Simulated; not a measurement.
**MgZn2S3: a trial structure relaxed**

The task: take a trial cell of MgZn2S3 to zero force and stress.

Method: DFT PBE, scalar-relativistic, plane waves, PAW.

### Step 1. Starting point

It takes space group P-3m1 (No. 164, trigonal). Conventional cell: a = 3.808 Å, b = 3.808 Å, c = 9.328 Å, α = 90.00°, β = 90.00°, γ = 120.00°. Mg (site symmetry -3m) has 6 S at 2.69 Å as nearest neighbours. Around Zn (site symmetry 3m) lie 6 S at 2.69 Å. S (site symmetry 3m) is surrounded by 3 Zn at 2.69 Å and 3 Mg at 2.69 Å. Around S (site symmetry -3m) lie 6 Zn at 2.69 Å.

Coordinates:

```
Mg Zn S
1.0
     3.80802    0.00000    0.00000
    -1.90401    3.29784    0.00000
     0.00000    0.00000    9.32771
Mg Zn S
1 2 3
Cartesian
  0.0000 0.0000 4.6639
  1.9040 1.0993 7.7731
  0.0000 2.1986 1.5546
  0.0000 2.1986 6.2185
  1.9040 1.0993 3.1092
  0.0000 0.0000 0.0000
```

The start is an ordering of an alloy on its end members' structure types: elements ordered on the sites of the MgS type, Zn/Mg on Mg (P-3m1, No. 164).

### Step 2. Probe: one point on a coarse mesh

Contents of input.yaml:

```yaml
crystal:
  lattice:
    - [3.80802307, 0.0, 0.0]
    - [-1.90401153, 3.29784471, 0.0]
    - [0.0, 0.0, 9.32771344]
  atoms:
    - { symbol: Mg, position: [0.0, 0.0, 0.5] }
    - { symbol: Zn, position: [0.66666667, 0.33333333, 0.83333333] }
    - { symbol: Zn, position: [0.33333333, 0.66666667, 0.16666667] }
    - { symbol: S, position: [0.33333333, 0.66666667, 0.66666667] }
    - { symbol: S, position: [0.66666667, 0.33333333, 0.33333333] }
    - { symbol: S, position: [0.0, 0.0, 0.0] }
basis:
  ecutwfc: 420
kpoints:
  mp_grid: { grid: [6, 6, 2] }
hamiltonian:
  xc: pbe
scf:
  occupations: { method: gaussian, width: 0.1 }
  lower_state_search: "off"
output:
  forces: true
  stress: true
  eigenvalues: true
```

Run with:

```
$ dft run input.yaml --threads 1 --pin off --max-ram 2560MiB --backend cpu --events-out ev --progress --plain --runs-dir out
```

The log of the run, cut to the lines that bear on the results:

```text
Warning: RAYON_NUM_THREADS=1 ignored (pool sized by the plan → 1); use --threads N
[...]
Pseudopotentials: kind: paw
Pseudopotential: Mg, paw, valence charge 10, recommended cutoff 420 eV (normal), Mg.paw
Pseudopotential: Zn, paw, valence charge 12, recommended cutoff 420 eV (normal), Zn.paw
Pseudopotential: S, paw, valence charge 6, recommended cutoff 420 eV (normal), S.paw
Functional definition: PBE
[...]
Crystal: 6 atoms, lattice volume = 117.140 Å³
Basis set: ecut = 420 eV, 2287 PW (Γ), exchange–correlation on 54×54×128 points (8 copies of the dense FFT grid, shifted against one another)
Bands: 32, of which v1, the nominal top of the filled ones, is band 26 counted from 1 (25 counted from 0)
Symmetry: 12 space group operations
Space group: P-3m1 (ITA 164), of the structure as read, at distance tolerance 4.9e-5 Å
k-points: 14 of 72
[...]
SCF iter   1: F=—  HF=-11272.417817 eV  |F-HF|=—  |Δ(HF+E_count)|=         —  Δρ=1.18e-3  dr2=2.71e-3  ethr=1.77e-3  ⟨swp⟩=6.5  Hψ=2032  notcnv=0
[...]
SCF iter   7: F=-11272.416553 eV  HF=-11272.416553 eV  |F-HF|=5.25e-9  |Δ(HF+E_count)|=   1.71e-7  Δρ=2.08e-6  dr2=4.90e-9  ethr=1.92e-10  ⟨swp⟩=5.9  Hψ=1704  notcnv=0
[...]
SCF converged after 7 iterations
Free energy (F): -11272.416553 eV
[...]
E sigma→0 (E₀):  -11272.416541 eV
Entropy (-TS):   -0.000025 eV (-0.004 meV/atom)
Fermi energy:    5.975755 eV
[...]
--- Forces (eV/Å), atoms counted from 1 ---
  atom   1  Mg    -0.00000000    -0.00000000     0.00000000
  atom   2  Zn    -0.00000000    -0.00000000    -0.00705719
  atom   3  Zn     0.00000000     0.00000000     0.00705719
  atom   4  S     -0.00000000    -0.00000000     0.32186369
  atom   5  S      0.00000000     0.00000000    -0.32186369
  atom   6  S      0.00000000    -0.00000000     0.00000000
[...]
--- Stress (GPa, compression-positive) ---
       -8.065692      -0.000000       0.000000
       -0.000000      -8.065692       0.000000
        0.000000       0.000000      -8.384148
  P = ⅓ Tr σ = -8.1718 GPa (-81.718 kbar)
--- Band table (eV; the first three rows and the last of 14) ---
[...]
```

Run time: 2.9 s. Hardware: 1 thread of Intel Xeon at 2.70GHz, shared host; peak memory 0.4 GiB.

The probe gives pressure -8.2 GPa, largest force 0.32 eV/Å, gap on this mesh 0.49 eV. A guess like this is first relaxed loosely on the coarse mesh.

### Step 3. Rough relaxation on the coarse mesh

Edit input.yaml of step 2 so:

```diff
@@ -25 +25,6 @@
   eigenvalues: true
+relax:
+  adjacent_minimum: "off"
+  f_tol: 0.04
+  max_steps: 70
+  cell: { stress_tol: 0.4 }
```

Run with:

```
$ dft run input.yaml --threads 1 --pin off --max-ram 2560MiB --backend cpu --events-out ev --progress --plain --runs-dir out
```

The log of the run:

```text
Warning: RAYON_NUM_THREADS=1 ignored (pool sized by the plan → 1); use --threads N
Engine: dft, x86_64-unknown-linux-gnu
[... 5 set-up lines as earlier in the session ...]
  parameter kappa = 0.804
  parameter beta = 0.06672455060314922
  exchange = pbe_x(kappa = kappa, mu = beta*pi^2/3)
  correlation = pbe_c(beta = beta)
Crystal: 6 atoms, lattice volume = 117.140 Å³
Basis set: ecut = 420 eV, 2287 PW (Γ), exchange–correlation on 54×54×128 points (8 copies of the dense FFT grid, shifted against one another)
Bands: 32, of which v1, the nominal top of the filled ones, is band 26 counted from 1 (25 counted from 0)
[... 2 set-up lines as earlier in the session ...]
k-points: 14 of 72
Non-local potential: Mg, projectors of the file, l = 0: 3, l = 1: 2, l = 2: 1
Non-local potential: Zn, projectors of the file, l = 0: 2, l = 1: 2, l = 2: 3, l = 3: 1
Non-local potential: S, projectors of the file, l = 0: 2, l = 1: 2, l = 2: 2
PAW form: soft (Blöchl's): semilocal exchange-correlation on the pseudo side does not see the compensation charge
PAW one-centre angular grid: Mg, 110 points (default); XC on 64 Gauss nodes
PAW one-centre angular grid: Zn, 590 points (default); XC on 64 Gauss nodes
PAW one-centre angular grid: S, 110 points (default); XC on 64 Gauss nodes
Initial density: superposition of atomic densities (neutral atoms: chi_scale 0, normalization atom), corrected by the library's trained network
Initial wavefunctions: pseudopotential atomic-orbital guess
Functional: x = pbe(κ = 0.804, μ = 0.2195149727645171), c = pbe(β = 0.06672455060314922)
SCF iter   1: F=—  HF=-11272.417817 eV  |F-HF|=—  |Δ(HF+E_count)|=         —  Δρ=1.18e-3  dr2=2.71e-3  ethr=1.77e-3  ⟨swp⟩=6.5  Hψ=2032  notcnv=0
preconditioner: auto → Resta (q_TF=auto, 2.383 Å⁻¹)  ε∞=6.4  [insulator: Δε(μ)=0.505 eV  Ē_g=9.829 eV  σ=0.100 eV  W_gap=1.00  n_scr=36 (ndim 8)  ℏωp=22.8 eV  f_vac=0.000  D(μ)=0.00/eV (n_scr^D=0)  ε∞_Penn≈6.4]
SCF iter   2: F=—  HF=-11272.416534 eV  |F-HF|=—  |Δ(HF+E_count)|=   1.28e-3  Δρ=5.64e-4  dr2=3.47e-4  ethr=5.21e-6  ⟨swp⟩=2.0  Hψ=892  notcnv=0
SCF iter   3: F=—  HF=-11272.416609 eV  |F-HF|=—  |Δ(HF+E_count)|=   7.55e-5  Δρ=2.32e-4  dr2=1.04e-4  ethr=6.68e-7  ⟨swp⟩=2.1  Hψ=583  notcnv=0
SCF iter   4: F=—  HF=-11272.416629 eV  |F-HF|=—  |Δ(HF+E_count)|=   1.93e-5  Δρ=1.62e-4  dr2=1.87e-5  ethr=2.00e-7  ⟨swp⟩=2.0  Hψ=650  notcnv=0
SCF iter   5: F=—  HF=-11272.416552 eV  |F-HF|=—  |Δ(HF+E_count)|=   7.69e-5  Δρ=3.50e-5  dr2=1.46e-6  ethr=3.61e-8  ⟨swp⟩=2.0  Hψ=647  notcnv=0
SCF iter   6: F=—  HF=-11272.416553 eV  |F-HF|=—  |Δ(HF+E_count)|=   1.32e-6  Δρ=1.21e-5  dr2=2.07e-7  ethr=2.82e-9  ⟨swp⟩=2.0  Hψ=633  notcnv=0
SCF iter   7: F=-11272.416553 eV  HF=-11272.416553 eV  |F-HF|=5.24e-9  |Δ(HF+E_count)|=   1.71e-7  Δρ=2.08e-6  dr2=4.90e-9  ethr=1.92e-10  ⟨swp⟩=8.1  Hψ=2010  notcnv=0
SCF 1 converged in 7 iterations: F = -11272.416553 eV  dr2 = 4.90e-9
relax step   1: F+E_penalty+E_count = -11272.41655329 eV  Δ(F+E_penalty+E_count) = +0.000e0 eV  max|allowed force component| = 3.219e-1 eV/Å  Δτ_max = 0.0000 Å  P = -8.172 GPa  Ω = 117.140 Å³  (7 SCF iters, dr2 threshold 1.00e-7 eV, accepted)
Crystal: 6 atoms, lattice volume = 102.255 Å³
Basis set: ecut = 420 eV, 1961 PW (Γ), exchange–correlation on 54×54×128 points (8 copies of the dense FFT grid, shifted against one another)
Initial density: handed on by an earlier stage of this run
Initial wavefunctions: those handed on with the density
iter 1 solved again at ethr=1.16e-4 eV; its pass at ethr=3.10e-3 eV (dr2=6.01e-2 eV) is discarded
SCF iter   1: F=—  HF=-11272.879581 eV  |F-HF|=—  |Δ(HF+E_count)|=         —  Δρ=5.10e-3  dr2=5.91e-2  ethr=1.16e-4  ⟨swp⟩=1.1  Hψ=2189  notcnv=0
preconditioner: auto → Resta (q_TF=auto, 2.438 Å⁻¹)  ε∞=6.5  [insulator: Δε(μ)=0.648 eV  Ē_g=10.395 eV  σ=0.100 eV  W_gap=1.00  n_scr=24 (ndim 8)  ℏωp=24.4 eV  f_vac=0.000  D(μ)=0.00/eV (n_scr^D=0)  ε∞_Penn≈6.5]
SCF iter   2: F=—  HF=-11272.867885 eV  |F-HF|=—  |Δ(HF+E_count)|=   1.17e-2  Δρ=2.76e-3  dr2=1.36e-2  ethr=1.14e-4  ⟨swp⟩=1.8  Hψ=501  notcnv=0
SCF iter   3: F=—  HF=-11272.866291 eV  |F-HF|=—  |Δ(HF+E_count)|=   1.59e-3  Δρ=8.18e-4  dr2=9.09e-4  ethr=2.62e-5  ⟨swp⟩=2.8  Hψ=715  notcnv=0
SCF iter   4: F=—  HF=-11272.866439 eV  |F-HF|=—  |Δ(HF+E_count)|=   1.49e-4  Δρ=8.55e-4  dr2=4.46e-4  ethr=1.75e-6  ⟨swp⟩=2.0  Hψ=714  notcnv=0
SCF iter   5: F=—  HF=-11272.866352 eV  |F-HF|=—  |Δ(HF+E_count)|=   8.76e-5  Δρ=1.28e-4  dr2=1.07e-5  ethr=8.58e-7  ⟨swp⟩=2.0  Hψ=714  notcnv=0
SCF iter   6: F=—  HF=-11272.866363 eV  |F-HF|=—  |Δ(HF+E_count)|=   1.10e-5  Δρ=3.42e-5  dr2=1.15e-6  ethr=2.06e-8  ⟨swp⟩=2.0  Hψ=724  notcnv=0
SCF iter   7: F=-11272.866364 eV  HF=-11272.866364 eV  |F-HF|=7.33e-9  |Δ(HF+E_count)|=   1.34e-6  Δρ=7.30e-6  dr2=5.39e-8  ethr=1.15e-9  ⟨swp⟩=6.5  Hψ=2055  notcnv=0
SCF 2 converged in 7 iterations: F = -11272.866364 eV  dr2 = 5.39e-8
relax step   2: F+E_penalty+E_count = -11272.86636418 eV  Δ(F+E_penalty+E_count) = -4.498e-1 eV  max|allowed force component| = 7.259e-2 eV/Å  Δτ_max = 0.0661 Å  P = +0.075 GPa  Ω = 102.255 Å³  energy of the carried Pulay correction = +3.899e-3 eV  (7 SCF iters, dr2 threshold 6.00e-7 eV, accepted)
Crystal: 6 atoms, lattice volume = 102.252 Å³
iter 1 solved again at ethr=3.75e-6 eV; its pass at ethr=3.10e-3 eV (dr2=1.95e-3 eV) is discarded
SCF iter   1: F=—  HF=-11272.867982 eV  |F-HF|=—  |Δ(HF+E_count)|=         —  Δρ=1.99e-3  dr2=1.91e-3  ethr=3.75e-6  ⟨swp⟩=2.8  Hψ=2159  notcnv=0
preconditioner: auto → Resta (q_TF=auto, 2.438 Å⁻¹)  ε∞=6.5  [insulator: Δε(μ)=0.622 eV  Ē_g=10.391 eV  σ=0.100 eV  W_gap=1.00  n_scr=24 (ndim 8)  ℏωp=24.4 eV  f_vac=0.000  D(μ)=0.00/eV (n_scr^D=0)  ε∞_Penn≈6.5]
SCF iter   2: F=—  HF=-11272.867387 eV  |F-HF|=—  |Δ(HF+E_count)|=   5.95e-4  Δρ=9.97e-4  dr2=5.83e-4  ethr=3.68e-6  ⟨swp⟩=2.0  Hψ=711  notcnv=0
SCF iter   3: F=—  HF=-11272.867219 eV  |F-HF|=—  |Δ(HF+E_count)|=   1.68e-4  Δρ=2.07e-4  dr2=6.43e-5  ethr=1.12e-6  ⟨swp⟩=2.1  Hψ=733  notcnv=0
SCF iter   4: F=—  HF=-11272.867314 eV  |F-HF|=—  |Δ(HF+E_count)|=   9.50e-5  Δρ=1.66e-4  dr2=2.54e-5  ethr=1.24e-7  ⟨swp⟩=2.0  Hψ=714  notcnv=0
SCF iter   5: F=—  HF=-11272.867304 eV  |F-HF|=—  |Δ(HF+E_count)|=   1.07e-5  Δρ=6.30e-5  dr2=4.29e-6  ethr=4.88e-8  ⟨swp⟩=2.0  Hψ=661  notcnv=0
SCF iter   6: F=-11272.867302 eV  HF=-11272.867302 eV  |F-HF|=2.69e-7  |Δ(HF+E_count)|=   1.43e-6  Δρ=1.63e-5  dr2=3.21e-7  ethr=6.33e-10  ⟨swp⟩=3.6  Hψ=1965  notcnv=0
SCF 3 converged in 6 iterations: F = -11272.867302 eV  dr2 = 3.21e-7
relax step   3: F+E_penalty+E_count = -11272.86730190 eV  Δ(F+E_penalty+E_count) = -9.377e-4 eV  max|allowed force component| = 5.476e-2 eV/Å  Δτ_max = 0.0214 Å  P = +0.053 GPa  Ω = 102.252 Å³  energy of the carried Pulay correction = +3.900e-3 eV  (6 SCF iters, dr2 threshold 3.29e-7 eV, accepted)
Crystal: 6 atoms, lattice volume = 102.349 Å³
iter 1 solved again at ethr=5.73e-7 eV; its pass at ethr=3.10e-3 eV (dr2=2.98e-4 eV) is discarded
SCF iter   1: F=—  HF=-11272.868202 eV  |F-HF|=—  |Δ(HF+E_count)|=         —  Δρ=7.72e-4  dr2=2.94e-4  ethr=5.73e-7  ⟨swp⟩=2.1  Hψ=2097  notcnv=0
preconditioner: auto → Resta (q_TF=auto, 2.437 Å⁻¹)  ε∞=6.5  [insulator: Δε(μ)=0.626 eV  Ē_g=10.385 eV  σ=0.100 eV  W_gap=1.00  n_scr=24 (ndim 8)  ℏωp=24.3 eV  f_vac=0.000  D(μ)=0.00/eV (n_scr^D=0)  ε∞_Penn≈6.5]
SCF iter   2: F=—  HF=-11272.868114 eV  |F-HF|=—  |Δ(HF+E_count)|=   8.79e-5  Δρ=3.88e-4  dr2=8.81e-5  ethr=5.66e-7  ⟨swp⟩=2.0  Hψ=714  notcnv=0
SCF iter   3: F=—  HF=-11272.868185 eV  |F-HF|=—  |Δ(HF+E_count)|=   7.07e-5  Δρ=7.45e-5  dr2=8.70e-6  ethr=1.69e-7  ⟨swp⟩=2.0  Hψ=695  notcnv=0
SCF iter   4: F=—  HF=-11272.868184 eV  |F-HF|=—  |Δ(HF+E_count)|=   8.41e-7  Δρ=6.63e-5  dr2=3.62e-6  ethr=1.67e-8  ⟨swp⟩=2.0  Hψ=714  notcnv=0
SCF iter   5: F=—  HF=-11272.868182 eV  |F-HF|=—  |Δ(HF+E_count)|=   1.83e-6  Δρ=1.97e-5  dr2=4.10e-7  ethr=6.96e-9  ⟨swp⟩=2.0  Hψ=659  notcnv=0
SCF iter   6: F=-11272.868182 eV  HF=-11272.868182 eV  |F-HF|=1.68e-8  |Δ(HF+E_count)|=   1.18e-7  Δρ=4.79e-6  dr2=2.75e-8  ethr=3.60e-10  ⟨swp⟩=4.6  Hψ=1694  notcnv=0
SCF 4 converged in 6 iterations: F = -11272.868182 eV  dr2 = 2.75e-8
relax step   4: F+E_penalty+E_count = -11272.86818198 eV  Δ(F+E_penalty+E_count) = -8.801e-4 eV  max|allowed force component| = 1.772e-3 eV/Å  Δτ_max = 0.0087 Å  P = -0.018 GPa  Ω = 102.349 Å³  energy of the carried Pulay correction = +3.873e-3 eV  (6 SCF iters, dr2 threshold 1.87e-7 eV, accepted)
Basis set: ecut = 420 eV, 1961 PW (Γ), exchange–correlation on 50×50×120 points (8 copies of the dense FFT grid, shifted against one another)
Initial wavefunctions: pseudopotential atomic-orbital guess (no wavefunctions were taken with the density)
iter 1 solved again at ethr=1.04e-7 eV; its pass at ethr=3.10e-3 eV (dr2=5.42e-5 eV) is discarded
SCF iter   1: F=—  HF=-11272.864040 eV  |F-HF|=—  |Δ(HF+E_count)|=         —  Δρ=1.81e-4  dr2=1.01e-5  ethr=1.04e-7  ⟨swp⟩=3.0  Hψ=3104  notcnv=0
preconditioner: auto → Resta (q_TF=auto, 2.437 Å⁻¹)  ε∞=6.5  [insulator: Δε(μ)=0.627 eV  Ē_g=10.386 eV  σ=0.100 eV  W_gap=1.00  n_scr=24 (ndim 8)  ℏωp=24.3 eV  f_vac=0.000  D(μ)=0.00/eV (n_scr^D=0)  ε∞_Penn≈6.5]
SCF iter   2: F=—  HF=-11272.864046 eV  |F-HF|=—  |Δ(HF+E_count)|=   5.84e-6  Δρ=2.74e-4  dr2=3.82e-5  ethr=1.95e-8  ⟨swp⟩=2.0  Hψ=719  notcnv=0
SCF iter   3: F=—  HF=-11272.864071 eV  |F-HF|=—  |Δ(HF+E_count)|=   2.51e-5  Δρ=5.82e-5  dr2=1.59e-6  ethr=1.95e-8  ⟨swp⟩=2.0  Hψ=714  notcnv=0
SCF iter   4: F=—  HF=-11272.864067 eV  |F-HF|=—  |Δ(HF+E_count)|=   4.02e-6  Δρ=8.86e-6  dr2=2.42e-8  ethr=3.06e-9  ⟨swp⟩=2.0  Hψ=661  notcnv=0
SCF iter   5: F=-11272.864067 eV  HF=-11272.864067 eV  |F-HF|=1.84e-9  |Δ(HF+E_count)|=   1.96e-7  Δρ=1.47e-6  dr2=7.56e-10  ethr=7.38e-12  ⟨swp⟩=5.8  Hψ=1911  notcnv=0
SCF 5 converged in 5 iterations: F = -11272.864067 eV  dr2 = 7.56e-10
relax step   5: F+E_penalty+E_count = -11272.86406744 eV  Δ(F+E_penalty+E_count) = +4.115e-3 eV  max|allowed force component| = 1.212e-3 eV/Å  Δτ_max = 0.0000 Å  P = -0.018 GPa  Ω = 102.349 Å³  stress off target by 2.62e-2 GPa  SCF on the basis re-selected at this cell (its energy is not comparable with the rows above)  (5 SCF iters)
basis re-selected at this cell: Δ(F+E_penalty+E_count) = +4.115e-3 eV, ΔP = +0.000 GPa vs the last step (what re-selecting the basis moved, of the pressure what is left beyond the Pulay correction that the steps carried, after the strain that the cell walked since its last selection, with what the two solves' SCF thresholds leave and, on support functions, any second-order correction that the steps lacked; it is no measure of the basis error at this ecutwfc). The dense FFT grid was sized anew with the basis: this SCF ran on 25×25×60 points, the steps before it on 27×27×64, so part of this shift can come from that change (see relax.cell in the input reference). This SCF's stress stands 2.62e-2 GPa from its target on what of the cell is left free (relax.cell.stress_tol is 4.00e-1 GPa) and its largest allowed force component is 1.21e-3 eV/Å (relax.f_tol is 4.00e-2 eV/Å): within both
SCF converged after 5 iterations
Free energy (F): -11272.864067 eV
Harris-Foulkes:  -11272.864067 eV  (|F-HF|=1.84e-9)
Internal energy: -11272.864067 eV  (E = F + TS)
E sigma→0 (E₀):  -11272.864067 eV
Entropy (-TS):   -0.000000 eV (-0.000 meV/atom)
Fermi energy:    7.767561 eV
--- Per-component energies (eV) ---
  E_band       = -250.431551
  E_kinetic    = 660.654760
  E_local      = -5365.958410  (includes V_loc(G=0)·N_el)
  E_nonlocal   = 1415.056154
  E_hartree    = 2146.486113
  E_xc         = -594.674322
  E_vxc        = -403.908612  (∫ρ·V_xc dr)
  E_paw        = -5756.368099  (= ΣΔE_a)
  E_vpaw       = -849.246947  (= ΣTr[D̂ρ^β])
  E_aug_tail   = -0.000728  (compensation charges beyond the density's cutoff)
  E_ewald      = -3778.059536
  E_smearing   = -0.000000  (= −TS)
  E_closure    = -0.000000  (closes the sum)
  Σ components = -11272.864067   (vs F -11272.864067, Δ=0.00e0)
--- Forces (eV/Å), atoms counted from 1 ---
  atom   1  Mg    -0.00000000     0.00000000     0.00000000
  atom   2  Zn    -0.00000000    -0.00000000    -0.00121205
  atom   3  Zn     0.00000000     0.00000000     0.00121205
  atom   4  S     -0.00000000    -0.00000000     0.00119720
  atom   5  S      0.00000000     0.00000000    -0.00119720
  atom   6  S     -0.00000000     0.00000000     0.00000000
  max |Σ_I F_I| component: 1.85e-17 eV/Å
--- Stress (GPa, compression-positive) ---
       -0.026160      -0.000000       0.000000
       -0.000000      -0.026160       0.000000
        0.000000       0.000000      -0.002158
  P = ⅓ Tr σ = -0.0182 GPa (-0.182 kbar)
--- Band table (eV; the first three rows and the last of 14) ---
  k-point 0: bands = ["-67.6344", "-34.3891", "-34.3868", "-34.3868", "-5.8804", "-4.9055", "-4.7475", "1.0952", "1.1574", "1.1574", "1.3136", "1.3140", "1.3140", "1.4487", "1.4487", "1.5294", "1.5294", "3.0505", "3.1439", "6.9156", "6.9156", "7.0800", "7.0800", "7.1244", "7.4143", "7.4143", "9.7675", "11.7170", "11.7812", "13.7056", "13.7056", "14.4638"]
  k-point 1: bands = ["-67.6344", "-34.3891", "-34.3868", "-34.3868", "-5.6729", "-5.4727", "-4.3350", "0.8536", "1.1554", "1.1554", "1.3162", "1.3162", "1.3726", "1.4488", "1.4488", "1.5292", "1.5292", "2.3561", "5.1236", "5.4328", "6.8590", "6.8590", "7.1944", "7.1944", "7.3563", "7.3563", "10.9934", "11.5193", "11.5259", "13.3961", "13.3961", "14.6555"]
  k-point 2: bands = ["-67.6344", "-34.3888", "-34.3882", "-34.3872", "-5.6160", "-4.7203", "-4.5969", "1.1090", "1.1383", "1.1854", "1.3045", "1.3299", "1.3720", "1.4249", "1.4558", "1.5347", "1.5347", "3.1255", "3.4104", "5.4791", "5.6060", "6.3338", "6.3413", "6.9107", "7.1495", "7.3271", "11.0513", "11.4471", "12.7724", "13.4277", "13.6150", "14.1043"]
  k-point 13: bands = ["-67.6342", "-34.3907", "-34.3907", "-34.3881", "-4.1448", "-4.0820", "-4.0820", "1.1904", "1.1904", "1.2064", "1.3015", "1.3409", "1.4650", "1.4650", "1.5404", "1.5404", "1.6813", "2.7118", "2.7118", "3.3540", "4.4146", "4.4146", "4.7649", "5.4915", "5.4915", "6.0452", "11.0595", "11.0595", "12.6401", "13.6780", "13.6780", "13.7778"]
--- Relaxed structure (4 steps of the walk, 4 accepted, 1 SCFs on fresh bases) ---
  F+E_penalty+E_count = -11272.86406744 eV   max|allowed force component| = 1.212e-3 eV/Å   (the final SCF, on the basis selected at the relaxed cell)
  cell:  # Å, volume = 102.3487 Å³
    - [3.6443277458303527, -2.762658679963225e-9, -3.636064511335445e-42]
    - [-1.8221638705226437, 3.156080408986893, 4.1538646712794445e-33]
    - [-1.304390318298163e-48, 1.1748903502866579e-32, 8.898503543746006]
  atoms:
    - { symbol: Mg, position: [-5.115870975739074e-35, -5.974305014935016e-35, 0.4999999999999999] }
    - { symbol: Zn, position: [0.6666666666666665, 0.3333333333333333, 0.8350637307206501] }
    - { symbol: Zn, position: [0.33333333333333337, 0.6666666666666667, 0.16493626927934982] }
    - { symbol: S, position: [0.33333333333333337, 0.6666666666666667, 0.6723914668622816] }
    - { symbol: S, position: [0.6666666666666665, 0.3333333333333333, 0.3276085331377183] }
    - { symbol: S, position: [4.046146461637982e-34, 2.494405417538642e-34, 1.6472184286297693e-83] }
```

Run time: 16 s. Hardware: 1 thread of Intel Xeon at 2.70GHz, shared host; peak memory 0.42 GiB.

Relaxation path:

| step | energy from step 1 (eV/cell) | largest force component (eV/Å) | pressure (GPa) | volume (Å³) |
| --- | --- | --- | --- | --- |
| 1 | 0.0000 | 0.3219 | -8.17 | 117.14 |
| 2 | -0.4498 | 0.0726 | 0.07 | 102.25 |
| 3 | -0.4507 | 0.0548 | 0.05 | 102.25 |
| 4 | -0.4516 | 0.0018 | -0.02 | 102.35 |
| 5 | -0.4475 | 0.0012 | -0.02 | 102.35 |

Step 1 is the start. Step 5 repeats the geometry before it on a plane-wave basis chosen anew for that cell, so its energy need not be comparable with the rows above.

|  | before | after | change |
| --- | --- | --- | --- |
| a (Å) | 3.808 | 3.644 | -4.3 % |
| b (Å) | 3.808 | 3.644 | -4.3 % |
| c (Å) | 9.328 | 8.899 | -4.6 % |
| volume (Å³/atom) | 19.52 | 17.06 | -12.6 % |
| shortest distance (Å) | 2.693 | 2.554 | -5.2 % |
| space group (0.01 Å) | P-3m1 | P-3m1 | same |

Forces and stress were held to the start's 12 operations: a distortion of lower symmetry was not tested.

(Part 1 of 2 ends here.)
